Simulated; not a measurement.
# WO: magnetic order and moments

This session on WO sets out to find which magnetic order is lowest.

Method: DFT PBE+U, scalar-relativistic, plane waves, PAW.

8 further runs of the same task are left out: 8 that didn't finish. Runs told in other sessions of the task aren't counted.

### 1 The structure to begin with

The structure is hexagonal, space group P6_3/mmc (No. 194). Conventional cell: a = 3.323 Å, b = 3.323 Å, c = 5.686 Å, α = 90.00°, β = 90.00°, γ = 120.00°. W (site symmetry -3m) has 6 O at 2.39 Å in its first shell of neighbours. O (site symmetry -6m2) has 6 W at 2.39 Å in its first shell of neighbours.

As a file:

```
CELL_PARAMETERS angstrom
3.32281 0.00000 0.00000
-1.66140 2.87764 0.00000
0.00000 0.00000 5.68596
ATOMIC_POSITIONS crystal
W 0.00000 0.00000 0.00000
W 0.00000 0.00000 0.50000
O 0.33333 0.66667 0.25000
O 0.66667 0.33333 0.75000
```

It is the result of an earlier relaxation at this level (volume 13.59 Å³/atom; gap on the mesh: none (metal), site moments up to 1.5 μB).

The structure is invented: a known structure type filled with these elements, not a reported compound.

### 2 Relaxing from the start: no spin polarisation

Input file input.yaml:

```yaml
crystal:
  lattice:
    - [3.3228092143, 0.0, 0.0]
    - [-1.6614046072, 2.8776371915, 0.0]
    - [0.0, 0.0, 5.6859631443]
  atoms:
    - { symbol: W, position: [0.0, 0.0, 0.0] }
    - { symbol: W, position: [0.0, 0.0, 0.5] }
    - { symbol: O, position: [0.3333333333, 0.6666666667, 0.25] }
    - { symbol: O, position: [0.6666666667, 0.3333333333, 0.75] }
basis:
  ecutwfc: 420
kpoints:
  mp_grid: { grid: [12, 12, 8] }
hamiltonian:
  xc: pbe
  hubbard: { sites: [{ species: W, l: d, u_eff: 6.2 }] }
scf:
  occupations: { method: gaussian, width: 0.1 }
output:
  forces: true
  stress: true
  eigenvalues: true
relax:
  adjacent_minimum: "off"
  f_tol: 0.01
  max_steps: 60
  cell: { stress_tol: 0.05 }
```

The run is started by

```sh
> dft run input.yaml --threads 1 --pin off --max-ram 2560MiB --backend cpu --events-out ev --progress --plain --runs-dir out
```

What it wrote:

```text
Warning: RAYON_NUM_THREADS=1 ignored (pool sized by the plan → 1); use --threads N
W: projections on atomic orbitals take those of the free atom [Kr 4d10 4f14] 5s2 5p6 5d4 6s2, of charge +0.00 (hamiltonian.pseudopotentials.projection_atoms); the dataset's partial waves leave at most 6.5e-5 of an orbital's norm unspanned inside its sphere
O: projections on atomic orbitals take those of the free atom [He] 2s2 2p4, of charge +0.00 (hamiltonian.pseudopotentials.projection_atoms); the dataset's partial waves leave at most 1.9e-8 of an orbital's norm unspanned inside its sphere
Engine: dft, x86_64-unknown-linux-gnu
Pseudopotentials: kind: paw
Pseudopotential: W, paw, valence charge 14, recommended cutoff 420 eV (normal), W.paw
Pseudopotential: O, paw, valence charge 6, recommended cutoff 420 eV (normal), O.paw
Functional definition: PBE
  parameter kappa = 0.804
  parameter beta = 0.06672455060314922
  exchange = pbe_x(kappa = kappa, mu = beta*pi^2/3)
  correlation = pbe_c(beta = beta)
Crystal: 4 atoms, lattice volume = 54.368 Å³
Basis set: ecut = 420 eV, 1075 PW (Γ), exchange–correlation on 48×48×80 points (8 copies of the dense FFT grid, shifted against one another)
Bands: 24, of which v1, the nominal top of the filled ones, is band 20 counted from 1 (19 counted from 0)
Symmetry: 24 space group operations
Space group: P63/mmc (ITA 194), of the structure as read, at distance tolerance 3.8e-5 Å
k-points: 95 of 1152
Non-local potential: W, projectors of the file, l = 0: 3, l = 1: 2, l = 2: 2, l = 3: 1
Non-local potential: O, projectors of the file, l = 0: 2, l = 1: 2, l = 2: 1
PAW form: soft (Blöchl's): semilocal exchange-correlation on the pseudo side does not see the compensation charge
PAW one-centre angular grid: W, 590 points (default); XC on 64 Gauss nodes
PAW one-centre angular grid: O, 110 points (default); XC on 64 Gauss nodes
Initial density: superposition of atomic densities (chi_scale 0.1, normalization cell, long waves of neutral atoms under a Hubbard term (reshape's long-wave potential 0.00 eV rms, cloud 2.28 Å wide))
Initial wavefunctions: pseudopotential atomic-orbital guess
Functional: x = pbe(κ = 0.804, μ = 0.2195149727645171), c = pbe(β = 0.06672455060314922)
iter 1 solved again at ethr=1.17e-3 eV; its pass at ethr=3.10e-3 eV (dr2=4.66e-1 eV) is discarded
SCF iter   1: F=—  HF=-21882.446527 eV  |F-HF|=—  |Δ(HF+E_count)|=         —  Δρ=5.24e-2  dr2=4.67e-1  ethr=1.17e-3  ⟨swp⟩=1.0  Hψ=23446  notcnv=0
automatic band count: the SCF goes on with 28 bands, as 24 were too few: the levels above may hold too much charge
preconditioner: auto → Kerker (q_TF=auto, 2.592 Å⁻¹)  [metal: Δε(μ)=0.018 eV  Ē_g=9.202 eV  σ=0.100 eV  W_gap=0.10  n_scr=22 (ndim 8)  ℏωp=24.7 eV  f_vac=0.000  D(μ)=3.78/eV (n_scr^D=36)]
SCF iter   2: F=—  HF=-21884.097479 eV  |F-HF|=—  |Δ(HF+E_count)|=    1.65e0  Δρ=4.00e-2  dr2=2.46e-1  ethr=1.17e-3  ⟨swp⟩=2.2  Hψ=3945  notcnv=0
SCF iter   3: F=—  HF=-21885.769563 eV  |F-HF|=—  |Δ(HF+E_count)|=    1.67e0  Δρ=2.78e-2  dr2=3.38e-1  ethr=6.14e-4  ⟨swp⟩=2.0  Hψ=5107  notcnv=0  defer=213
SCF iter   4: F=—  HF=-21885.715635 eV  |F-HF|=—  |Δ(HF+E_count)|=   5.39e-2  Δρ=9.30e-3  dr2=2.29e-2  ethr=6.14e-4  ⟨swp⟩=2.3  Hψ=4737  notcnv=0  defer=219
SCF iter   5: F=—  HF=-21885.743799 eV  |F-HF|=—  |Δ(HF+E_count)|=   2.82e-2  Δρ=7.92e-3  dr2=1.10e-2  ethr=5.73e-5  ⟨swp⟩=2.0  Hψ=3805  notcnv=0  defer=219
SCF iter   6: F=—  HF=-21885.851543 eV  |F-HF|=—  |Δ(HF+E_count)|=   1.08e-1  Δρ=4.33e-3  dr2=6.30e-3  ethr=2.74e-5  ⟨swp⟩=2.0  Hψ=5656  notcnv=0  defer=214
SCF iter   7: F=—  HF=-21885.900037 eV  |F-HF|=—  |Δ(HF+E_count)|=   4.85e-2  Δρ=2.66e-3  dr2=2.72e-3  ethr=1.57e-5  ⟨swp⟩=2.5  Hψ=4993  notcnv=0  defer=214
SCF iter   8: F=—  HF=-21885.909642 eV  |F-HF|=—  |Δ(HF+E_count)|=   9.60e-3  Δρ=1.49e-3  dr2=1.05e-3  ethr=6.80e-6  ⟨swp⟩=2.1  Hψ=5322  notcnv=0  defer=213
SCF iter   9: F=—  HF=-21885.908709 eV  |F-HF|=—  |Δ(HF+E_count)|=   9.33e-4  Δρ=1.25e-3  dr2=7.26e-4  ethr=2.62e-6  ⟨swp⟩=2.2  Hψ=4459  notcnv=0  defer=215
SCF iter  10: F=—  HF=-21885.909983 eV  |F-HF|=—  |Δ(HF+E_count)|=   1.27e-3  Δρ=7.40e-4  dr2=2.34e-4  ethr=1.81e-6  ⟨swp⟩=2.2  Hψ=4484  notcnv=0  defer=215
SCF iter  11: F=—  HF=-21885.908853 eV  |F-HF|=—  |Δ(HF+E_count)|=   1.13e-3  Δρ=1.22e-3  dr2=6.11e-4  ethr=5.85e-7  ⟨swp⟩=2.9  Hψ=4816  notcnv=0  defer=217  recentre
SCF iter  12: F=—  HF=-21885.910346 eV  |F-HF|=—  |Δ(HF+E_count)|=   1.49e-3  Δρ=1.85e-4  dr2=1.77e-5  ethr=5.85e-7  ⟨swp⟩=2.1  Hψ=4724  notcnv=0  defer=217
SCF iter  13: F=—  HF=-21885.910330 eV  |F-HF|=—  |Δ(HF+E_count)|=   1.63e-5  Δρ=1.20e-4  dr2=7.17e-6  ethr=4.42e-8  ⟨swp⟩=2.0  Hψ=4640  notcnv=0  defer=217
SCF iter  14: F=—  HF=-21885.910349 eV  |F-HF|=—  |Δ(HF+E_count)|=   1.89e-5  Δρ=4.42e-5  dr2=9.75e-7  ethr=1.79e-8  ⟨swp⟩=2.0  Hψ=4328  notcnv=0  defer=217
SCF iter  15: F=-21885.910351 eV  HF=-21885.910351 eV  |F-HF|=5.74e-8  |Δ(HF+E_count)|=   2.45e-6  Δρ=1.21e-5  dr2=5.98e-8  ethr=2.50e-10  ⟨swp⟩=8.2  Hψ=13328  notcnv=0
SCF 1 converged in 15 iterations: F = -21885.910351 eV  dr2 = 5.98e-8
relax step   1: F+E_penalty+E_count = -21885.91035105 eV  Δ(F+E_penalty+E_count) = +0.000e0 eV  max|allowed force component| = 1.850e-17 eV/Å  Δτ_max = 0.0000 Å  P = -17.553 GPa  Ω = 54.368 Å³  (15 SCF iters, dr2 threshold 1.00e-7 eV, accepted)
Crystal: 4 atoms, lattice volume = 49.997 Å³
Basis set: ecut = 420 eV, 931 PW (Γ), exchange–correlation on 48×48×80 points (8 copies of the dense FFT grid, shifted against one another)
Bands: 28, of which v1, the nominal top of the filled ones, is band 20 counted from 1 (19 counted from 0)
Initial density: handed on by an earlier stage of this run
Initial wavefunctions: those handed on with the density
iter 1 solved again at ethr=2.88e-4 eV; its pass at ethr=3.10e-3 eV (dr2=1.15e-1 eV) is discarded
SCF iter   1: F=—  HF=-21886.785205 eV  |F-HF|=—  |Δ(HF+E_count)|=         —  Δρ=1.61e-2  dr2=1.15e-1  ethr=2.88e-4  ⟨swp⟩=1.5  Hψ=14825  notcnv=0
preconditioner: auto → Kerker (q_TF=auto, 2.629 Å⁻¹)  [metal: Δε(μ)=0.035 eV  Ē_g=10.981 eV  σ=0.100 eV  W_gap=0.19  n_scr=22 (ndim 8)  ℏωp=25.7 eV  f_vac=0.000  D(μ)=2.22/eV (n_scr^D=22)]
SCF iter   2: F=—  HF=-21886.792935 eV  |F-HF|=—  |Δ(HF+E_count)|=   7.73e-3  Δρ=1.05e-2  dr2=5.42e-2  ethr=2.88e-4  ⟨swp⟩=1.0  Hψ=2660  notcnv=0
SCF iter   3: F=—  HF=-21886.815151 eV  |F-HF|=—  |Δ(HF+E_count)|=   2.22e-2  Δρ=5.30e-3  dr2=7.00e-3  ethr=1.36e-4  ⟨swp⟩=2.3  Hψ=4508  notcnv=0
SCF iter   4: F=—  HF=-21886.826345 eV  |F-HF|=—  |Δ(HF+E_count)|=   1.12e-2  Δρ=4.03e-3  dr2=4.51e-3  ethr=1.75e-5  ⟨swp⟩=2.3  Hψ=4047  notcnv=0
SCF iter   5: F=—  HF=-21886.836799 eV  |F-HF|=—  |Δ(HF+E_count)|=   1.05e-2  Δρ=1.29e-3  dr2=3.31e-4  ethr=1.13e-5  ⟨swp⟩=2.1  Hψ=4476  notcnv=0
SCF iter   6: F=—  HF=-21886.838159 eV  |F-HF|=—  |Δ(HF+E_count)|=   1.36e-3  Δρ=5.24e-4  dr2=6.43e-5  ethr=8.27e-7  ⟨swp⟩=2.2  Hψ=4467  notcnv=0
SCF iter   7: F=—  HF=-21886.838416 eV  |F-HF|=—  |Δ(HF+E_count)|=   2.57e-4  Δρ=1.68e-4  dr2=1.12e-5  ethr=1.61e-7  ⟨swp⟩=2.2  Hψ=4201  notcnv=0
SCF iter   8: F=—  HF=-21886.838422 eV  |F-HF|=—  |Δ(HF+E_count)|=   5.97e-6  Δρ=3.76e-5  dr2=4.18e-7  ethr=2.79e-8  ⟨swp⟩=2.1  Hψ=4348  notcnv=0
SCF iter   9: F=-21886.838424 eV  HF=-21886.838424 eV  |F-HF|=9.35e-9  |Δ(HF+E_count)|=   1.32e-6  Δρ=8.15e-6  dr2=2.45e-8  ethr=1.00e-9  ⟨swp⟩=8.0  Hψ=11497  notcnv=0
SCF 2 converged in 9 iterations: F = -21886.838424 eV  dr2 = 2.45e-8
relax step   2: F+E_penalty+E_count = -21886.83842369 eV  Δ(F+E_penalty+E_count) = -9.281e-1 eV  max|allowed force component| = 7.228e-18 eV/Å  Δτ_max = 0.0000 Å  P = -15.471 GPa  Ω = 49.997 Å³  energy of the carried Pulay correction = +1.286e-2 eV  (9 SCF iters, dr2 threshold 4.00e-7 eV, accepted)
Crystal: 4 atoms, lattice volume = 45.731 Å³
Basis set: ecut = 420 eV, 847 PW (Γ), exchange–correlation on 48×48×80 points (8 copies of the dense FFT grid, shifted against one another)
iter 1 solved again at ethr=4.00e-4 eV; its pass at ethr=3.10e-3 eV (dr2=1.60e-1 eV) is discarded
SCF iter   1: F=—  HF=-21887.588481 eV  |F-HF|=—  |Δ(HF+E_count)|=         —  Δρ=1.87e-2  dr2=1.60e-1  ethr=4.00e-4  ⟨swp⟩=1.4  Hψ=14996  notcnv=0
preconditioner: auto → Kerker (q_TF=auto, 2.668 Å⁻¹)  [metal: Δε(μ)=0.037 eV  Ē_g=11.598 eV  σ=0.100 eV  W_gap=0.20  n_scr=22 (ndim 8)  ℏωp=26.9 eV  f_vac=0.000  D(μ)=1.89/eV (n_scr^D=22)]
SCF iter   2: F=—  HF=-21887.588355 eV  |F-HF|=—  |Δ(HF+E_count)|=   1.26e-4  Δρ=1.22e-2  dr2=7.62e-2  ethr=4.00e-4  ⟨swp⟩=1.1  Hψ=2668  notcnv=0
SCF iter   3: F=—  HF=-21887.595281 eV  |F-HF|=—  |Δ(HF+E_count)|=   6.93e-3  Δρ=7.70e-3  dr2=1.68e-2  ethr=1.91e-4  ⟨swp⟩=2.0  Hψ=4329  notcnv=0
SCF iter   4: F=—  HF=-21887.600599 eV  |F-HF|=—  |Δ(HF+E_count)|=   5.32e-3  Δρ=4.26e-3  dr2=3.83e-3  ethr=4.20e-5  ⟨swp⟩=2.4  Hψ=4165  notcnv=0
SCF iter   5: F=—  HF=-21887.613950 eV  |F-HF|=—  |Δ(HF+E_count)|=   1.34e-2  Δρ=2.69e-3  dr2=1.49e-3  ethr=9.58e-6  ⟨swp⟩=2.0  Hψ=4415  notcnv=0
SCF iter   6: F=—  HF=-21887.619953 eV  |F-HF|=—  |Δ(HF+E_count)|=   6.00e-3  Δρ=1.71e-3  dr2=5.36e-4  ethr=3.72e-6  ⟨swp⟩=2.0  Hψ=4577  notcnv=0  defer=7
SCF iter   7: F=—  HF=-21887.621929 eV  |F-HF|=—  |Δ(HF+E_count)|=   1.98e-3  Δρ=7.06e-4  dr2=1.21e-4  ethr=1.34e-6  ⟨swp⟩=2.4  Hψ=4563  notcnv=0  defer=21
SCF iter   8: F=—  HF=-21887.622351 eV  |F-HF|=—  |Δ(HF+E_count)|=   4.22e-4  Δρ=2.23e-4  dr2=1.05e-5  ethr=3.02e-7  ⟨swp⟩=2.2  Hψ=4713  notcnv=0  defer=46
SCF iter   9: F=—  HF=-21887.622377 eV  |F-HF|=—  |Δ(HF+E_count)|=   2.67e-5  Δρ=5.87e-5  dr2=8.87e-7  ethr=2.63e-8  ⟨swp⟩=2.3  Hψ=3827  notcnv=0  defer=54
SCF iter  10: F=-21887.622380 eV  HF=-21887.622380 eV  |F-HF|=2.15e-9  |Δ(HF+E_count)|=   2.50e-6  Δρ=7.51e-6  dr2=2.65e-8  ethr=1.00e-9  ⟨swp⟩=8.4  Hψ=11284  notcnv=0
SCF 3 converged in 10 iterations: F = -21887.622380 eV  dr2 = 2.65e-8
relax step   3: F+E_penalty+E_count = -21887.62237972 eV  Δ(F+E_penalty+E_count) = -7.840e-1 eV  max|allowed force component| = 4.048e-17 eV/Å  Δτ_max = 0.0000 Å  P = -6.394 GPa  Ω = 45.731 Å³  energy of the carried Pulay correction = +2.650e-2 eV  (10 SCF iters, dr2 threshold 4.00e-7 eV, accepted)
[... from here on, the SCF cycles and remarks between the steps are left out ...]
relax step   4: F+E_penalty+E_count = -21888.19824716 eV  Δ(F+E_penalty+E_count) = -5.759e-1 eV  max|allowed force component| = 3.151e-17 eV/Å  Δτ_max = 0.0000 Å  P = +0.874 GPa  Ω = 43.745 Å³  energy of the carried Pulay correction = +3.316e-2 eV  (8 SCF iters, dr2 threshold 4.00e-7 eV, accepted)
relax step   5: F+E_penalty+E_count = -21888.30199176 eV  Δ(F+E_penalty+E_count) = -1.037e-1 eV  max|allowed force component| = 4.568e-17 eV/Å  Δτ_max = 0.0000 Å  P = +2.950 GPa  Ω = 43.439 Å³  energy of the carried Pulay correction = +3.410e-2 eV  (8 SCF iters, dr2 threshold 4.00e-7 eV, accepted)
relax step   6: F+E_penalty+E_count = -21888.31476827 eV  Δ(F+E_penalty+E_count) = -1.278e-2 eV  max|allowed force component| = 2.833e-17 eV/Å  Δτ_max = 0.0000 Å  P = -0.348 GPa  Ω = 43.898 Å³  energy of the carried Pulay correction = +3.252e-2 eV  (7 SCF iters, dr2 threshold 4.00e-7 eV, accepted)
relax step   7: F+E_penalty+E_count = -21888.31512693 eV  Δ(F+E_penalty+E_count) = -3.587e-4 eV  max|allowed force component| = 5.262e-17 eV/Å  Δτ_max = 0.0000 Å  P = +0.000 GPa  Ω = 43.848 Å³  energy of the carried Pulay correction = +3.269e-2 eV  (5 SCF iters, dr2 threshold 4.00e-7 eV, accepted)
relax step   8: F+E_penalty+E_count = -21888.33040850 eV  Δ(F+E_penalty+E_count) = -1.528e-2 eV  max|allowed force component| = 4.626e-17 eV/Å  Δτ_max = 0.0000 Å  P = +0.294 GPa  Ω = 43.848 Å³  stress off target by 1.56e0 GPa  SCF on the basis re-selected at this cell (its energy is not comparable with the rows above)  (8 SCF iters)
relax step   9: F+E_penalty+E_count = -21888.33102770 eV  Δ(F+E_penalty+E_count) = -6.192e-4 eV  max|allowed force component| = 2.255e-17 eV/Å  Δτ_max = 0.0000 Å  P = +0.313 GPa  Ω = 43.858 Å³  energy of the carried Pulay correction = -3.620e-5 eV  (5 SCF iters, dr2 threshold 4.00e-7 eV, accepted)
relax step  10: F+E_penalty+E_count = -21888.33091043 eV  Δ(F+E_penalty+E_count) = +1.173e-4 eV  max|allowed force component| = 5.407e-17 eV/Å  Δτ_max = 0.0000 Å  P = -0.015 GPa  Ω = 43.915 Å³  energy of the carried Pulay correction = -2.381e-4 eV  (3 SCF iters, dr2 threshold 4.00e-7 eV, accepted)
iter 1 solved again at ethr=1.15e-9 eV; its pass at ethr=3.10e-3 eV (dr2=4.59e-7 eV) is discarded
SCF iter   1: F=—  HF=-21888.331192 eV  |F-HF|=—  |Δ(HF+E_count)|=         —  Δρ=4.10e-5  dr2=3.38e-7  ethr=1.15e-9  ⟨swp⟩=4.2  Hψ=20142  notcnv=0
preconditioner: auto → Kerker (q_TF=auto, 2.686 Å⁻¹)  [metal: Δε(μ)=0.035 eV  Ē_g=11.573 eV  σ=0.100 eV  W_gap=0.19  n_scr=10 (ndim 8)  ℏωp=27.5 eV  f_vac=0.000  D(μ)=2.06/eV (n_scr^D=22)]
SCF iter   2: F=—  HF=-21888.331193 eV  |F-HF|=—  |Δ(HF+E_count)|=   2.65e-7  Δρ=2.68e-5  dr2=1.53e-7  ethr=8.46e-10  ⟨swp⟩=1.1  Hψ=2672  notcnv=0
SCF iter   3: F=—  HF=-21888.331193 eV  |F-HF|=—  |Δ(HF+E_count)|=   1.71e-7  Δρ=1.31e-5  dr2=5.10e-8  ethr=3.82e-10  ⟨swp⟩=2.6  Hψ=4471  notcnv=0
SCF iter   4: F=—  HF=-21888.331193 eV  |F-HF|=—  |Δ(HF+E_count)|=   3.86e-9  Δρ=4.35e-6  dr2=3.76e-9  ethr=1.27e-10  ⟨swp⟩=2.2  Hψ=3703  notcnv=0
SCF iter   5: F=—  HF=-21888.331193 eV  |F-HF|=—  |Δ(HF+E_count)|=   7.16e-9  Δρ=2.00e-6  dr2=8.21e-10  ethr=9.41e-12  ⟨swp⟩=2.0  Hψ=3721  notcnv=0
SCF iter   6: F=—  HF=-21888.331193 eV  |F-HF|=—  |Δ(HF+E_count)|=   2.28e-9  Δρ=7.52e-7  dr2=2.30e-10  ethr=2.05e-12  ⟨swp⟩=2.0  Hψ=4491  notcnv=0
SCF iter   7: F=-21888.331193 eV  HF=-21888.331193 eV  |F-HF|=7.28e-12  |Δ(HF+E_count)|=  1.56e-10  Δρ=2.10e-7  dr2=1.65e-11  ethr=1.00e-12  ⟨swp⟩=3.6  Hψ=9372  notcnv=0
SCF 11 converged in 7 iterations: F = -21888.331193 eV  dr2 = 1.65e-11
relax step  11: F+E_penalty+E_count = -21888.33119277 eV  Δ(F+E_penalty+E_count) = -2.823e-4 eV  max|allowed force component| = 7.141e-17 eV/Å  Δτ_max = 0.0000 Å  P = -0.008 GPa  Ω = 43.915 Å³  stress off target by 1.82e-2 GPa  SCF on the basis re-selected at this cell (its energy is not comparable with the rows above)  (7 SCF iters)
basis re-selected at this cell: Δ(F+E_penalty+E_count) = -2.823e-4 eV, ΔP = +0.007 GPa vs the last step (what re-selecting the basis moved, of the pressure what is left beyond the Pulay correction that the steps carried, after the strain that the cell walked since its last selection, with what the two solves' SCF thresholds leave and, on support functions, any second-order correction that the steps lacked; it is no measure of the basis error at this ecutwfc). This SCF's stress stands 1.82e-2 GPa from its target on what of the cell is left free (relax.cell.stress_tol is 5.00e-2 GPa) and its largest allowed force component is 7.14e-17 eV/Å (relax.f_tol is 1.00e-2 eV/Å): within both
SCF converged after 7 iterations
Free energy (F): -21888.331193 eV
Harris-Foulkes:  -21888.331193 eV  (|F-HF|=7.28e-12)
Internal energy: -21888.320904 eV  (E = F + TS)
E sigma→0 (E₀):  -21888.326048 eV
Entropy (-TS):   -0.010289 eV (-2.572 meV/atom)
Fermi energy:    20.291641 eV
--- Per-component energies (eV) ---
  E_band       = -144.607054
  E_kinetic    = 1256.131830
  E_local      = -1687.446968  (includes V_loc(G=0)·N_el)
  E_nonlocal   = 100.610381
  E_hartree    = 590.014808
  E_xc         = -680.346692
  E_vxc        = -664.672197  (∫ρ·V_xc dr)
  E_hubbard    = 11.600775  (on-site DFT+U / exact-exchange correction)
  E_vhub       = -6.054681  (the Hubbard potential's part of the band-sum identity)
  E_paw        = -17442.421997  (= ΣΔE_a)
  E_vpaw       = -323.209759  (= ΣTr[D̂ρ^β])
  E_aug_tail   = 0.004714  (compensation charges beyond the density's cutoff)
  E_ewald      = -4036.467755
  E_smearing   = -0.010289  (= −TS)
  E_closure    = 0.000000  (closes the sum)
  Σ components = -21888.331193   (vs F -21888.331193, Δ=0.00e0)
--- Forces (eV/Å), atoms counted from 1 ---
  atom   1  W      0.00000000    -0.00000000     0.00000000
  atom   2  W     -0.00000000     0.00000000     0.00000000
  atom   3  O      0.00000000     0.00000000    -0.00000000
  atom   4  O     -0.00000000    -0.00000000     0.00000000
  max |Σ_I F_I| component: 1.39e-17 eV/Å
--- Stress (GPa, compression-positive) ---
       -0.018242      -0.000000      -0.000000
       -0.000000      -0.018242       0.000000
       -0.000000       0.000000       0.012253
  P = ⅓ Tr σ = -0.0081 GPa (-0.081 kbar)
--- Band table (eV; the first three rows and the last of 95) ---
  k-point 0: bands = ["-54.5478", "-54.5423", "-19.5671", "-19.2878", "-18.0533", "-18.0533", "-18.0362", "-18.0362", "-1.5462", "-0.4765", "9.9758", "14.0529", "14.4355", "14.7172", "14.7172", "15.9871", "15.9871", "18.1439", "18.1439", "18.3299", "18.7560", "18.7560", "19.9673", "23.9519", "23.9519", "24.7653", "24.7653", "25.3990"]
  k-point 1: bands = ["-54.5476", "-54.5424", "-19.5568", "-19.2988", "-18.0527", "-18.0527", "-18.0369", "-18.0369", "-1.5085", "-0.5212", "10.0714", "13.4828", "14.7520", "14.7520", "14.9698", "15.9110", "15.9110", "18.2034", "18.2034", "18.2110", "18.7533", "18.7533", "20.1197", "23.9633", "23.9633", "24.7166", "24.7166", "24.8185"]
  k-point 2: bands = ["-54.5468", "-54.5428", "-19.5274", "-19.3299", "-18.0508", "-18.0508", "-18.0387", "-18.0387", "-1.4001", "-0.6460", "10.3507", "12.7475", "14.8540", "14.8540", "15.6170", "15.7189", "15.7189", "17.8810", "18.3451", "18.3451", "18.7402", "18.7402", "20.5544", "23.8906", "24.0050", "24.0050", "24.5853", "24.5853"]
  k-point 94: bands = ["-54.4492", "-54.4492", "-19.2193", "-19.2193", "-18.7807", "-18.7807", "-18.7789", "-18.7789", "0.1387", "0.1387", "12.1369", "12.1369", "12.6611", "12.6611", "12.9905", "12.9905", "17.3853", "17.3853", "19.5943", "19.5943", "21.8075", "21.8075", "22.6234", "22.6234", "26.0292", "26.0292", "28.8109", "28.8109"]
Occupation matrices written to <dir>
--- Relaxed structure (9 steps of the walk, 9 accepted, 2 SCFs on fresh bases) ---
  F+E_penalty+E_count = -21888.33119277 eV   max|allowed force component| = 7.141e-17 eV/Å   (the final SCF, on the basis selected at the relaxed cell)
  cell:  # Å, volume = 43.9148 Å³
    - [2.8137477677671687, 2.4445014074967874e-11, -1.6458106337178842e-18]
    - [-1.406873883904754, 2.436777046715903, 8.229053168713286e-19]
    - [-2.816297296144689e-18, 7.796107453460026e-33, 6.4048630990671045]
  atoms:
    - { symbol: W, position: [5.4800979103528885e-36, 3.795552595160867e-34, 2.4609875929667496e-35] }
    - { symbol: W, position: [0.0, 3.2240982661150563e-34, 0.49999999999999994] }
    - { symbol: O, position: [0.3333333333333333, 0.6666666666666666, 0.24999999999999997] }
    - { symbol: O, position: [0.6666666666666666, 0.3333333333333333, 0.7499999999999999] }
```

Wall time 63 s (1 thread of Intel Xeon 6975P-C (Granite Rapids), shared host); peak memory 0.54 GiB.

The steps of the relaxation:

```
step  energy from step 1 (eV/cell)  largest force component (eV/Å)  pressure (GPa)  volume (Å³)
   1                        0.0000                          0.0000          -17.55        54.37
   2                       -0.9281                          0.0000          -15.47        50.00
   3                       -1.7120                          0.0000           -6.39        45.73
   4                       -2.2879                          0.0000            0.87        43.74
   5                       -2.3916                          0.0000            2.95        43.44
   6                       -2.4044                          0.0000           -0.35        43.90
   7                       -2.4048                          0.0000            0.00        43.85
   8                       -2.4201                          0.0000            0.29        43.85
   9                       -2.4207                          0.0000            0.31        43.86
  10                       -2.4206                          0.0000           -0.02        43.91
  11                       -2.4208                          0.0000           -0.01        43.91
```

Step 1 is the start. Steps 8, 11 each repeat the geometry before them on a plane-wave basis chosen anew, so the energy can jump there without any move.

|  | before | after | change |
| --- | --- | --- | --- |
| a (Å) | 3.323 | 2.814 | -15.3 % |
| b (Å) | 3.323 | 2.814 | -15.3 % |
| c (Å) | 5.686 | 6.405 | +12.6 % |
| volume (Å³/atom) | 13.59 | 10.98 | -19.2 % |
| shortest distance (Å) | 2.388 | 2.281 | -4.5 % |
| space group (0.01 Å) | P6_3/mmc | P6_3/mmc | same |

The run keeps the 24 symmetry operations of the start, so it could not have lowered the symmetry.

Result: -5472.0815 eV/atom at zero smearing, volume 10.98 Å³/atom and no gap on the mesh. The log warns that the count of filled bands differs between k-points.

[end of part 1 of 3]
